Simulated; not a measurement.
I need energies of removing a hydrogen of C₂H₈OSn, SMILES C[CH](O)[SnH3]. Use the program through its Python package. Level of theory (for the species named): r2scan0, def2-TZVP basis, multiplicity 1.

```yaml
atoms:
  - { symbol: C, position_ang: [-0.9351, 0.9929, 0.1743] }
  - { symbol: C, position_ang: [-0.1660, -0.1814, 0.5751] }
  - { symbol: O, position_ang: [0.7347, 0.1775, 1.5490] }
  - { symbol: Sn, position_ang: [0.9701, -0.9368, -1.1306] }
  - { symbol: H, position_ang: [-1.7038, 0.7470, -0.6495] }
  - { symbol: H, position_ang: [-1.5504, 1.4429, 1.0333] }
  - { symbol: H, position_ang: [-0.2895, 1.8405, -0.2178] }
  - { symbol: H, position_ang: [-0.8000, -0.9640, 0.9417] }
  - { symbol: H, position_ang: [0.2661, 0.2731, 2.4558] }
  - { symbol: H, position_ang: [1.9688, 0.2925, -1.7229] }
  - { symbol: H, position_ang: [-0.2659, -1.3987, -2.3443] }
  - { symbol: H, position_ang: [1.8480, -2.3407, -0.6302] }
```

`run_bde.py`:
```python
"""X-H bond energies and deprotonation of C2H8OSn without relaxation."""

import dft as az


def single_point(molecule, charge=0, unpaired=0):
    calc = molecule.calculation().basis(gaussian="def2-TZVP").functional("r2scan0")
    if charge:
        calc = calc.charge(charge)
    if unpaired:
        calc = calc.spin("collinear", total=unpaired)
    return calc.run().report["free_energy_ev"]

def without(molecule, index):
    rest = az.Crystal.molecule()
    for i, site in enumerate(molecule.cartesian_sites):
        if i != index:
            rest = rest.atom(site.symbol, site.position_ang)
    return rest


def main() -> None:
    geometry_ang = [
        ("C", [-0.9351, 0.9929, 0.1743]),
        ("C", [-0.166, -0.1814, 0.5751]),
        ("O", [0.7347, 0.1775, 1.549]),
        ("Sn", [0.9701, -0.9368, -1.1306]),
        ("H", [-1.7038, 0.747, -0.6495]),
        ("H", [-1.5504, 1.4429, 1.0333]),
        ("H", [-0.2895, 1.8405, -0.2178]),
        ("H", [-0.8, -0.964, 0.9417]),
        ("H", [0.2661, 0.2731, 2.4558]),
        ("H", [1.9688, 0.2925, -1.7229]),
        ("H", [-0.2659, -1.3987, -2.3443]),
        ("H", [1.848, -2.3407, -0.6302]),
    ]
    geometry = az.Crystal.molecule()
    for symbol, xyz in geometry_ang:
        geometry = geometry.atom(symbol, xyz)

    whole = single_point(geometry, 0)
    hydrogen = single_point(az.Crystal.molecule().atom("H", (0, 0, 0)), 0, 1)
    print(f"E(molecule) = {whole:.5f} eV, E(H) = {hydrogen:.5f} eV")
    for index in [6, 7, 8]:
        radical = single_point(without(geometry, index), 0, 1)
        print(f"H{index}: homolysis {23.060548 * (radical + hydrogen - whole):.1f} kcal/mol")
        anion = single_point(without(geometry, index), -1)
        print(f"H{index}: loss of a proton {23.060548 * (anion - whole):.1f} kcal/mol")


if __name__ == "__main__":
    main()
```

```console
$ python run_bde.py
E(molecule) = -10081.73518 eV, E(H) = -13.60215 eV
H6: homolysis 108.9 kcal/mol
H6: loss of a proton 419.9 kcal/mol
H7: homolysis 98.4 kcal/mol
H7: loss of a proton 414.1 kcal/mol
H8: homolysis 91.9 kcal/mol
H8: loss of a proton 374.4 kcal/mol
```

Total energies depend on the basis set; only differences at equal settings carry meaning. The geometry is a force-field or estimated start, not a minimum of this method, and the basis set is short of its limit. All parts are taken at fixed geometry, without zero-point energy. def2 sets replace the cores of elements past krypton by effective core potentials. The spin-orbit lowering of heavy atoms is left out. Anions want diffuse functions, which this basis lacks. Run time: 2.7 min on 1 thread of Arm Neoverse V1, with other jobs on the host, peak memory 0.86 GiB.

(Lines on the test bed's own set-up are left out of the output.)
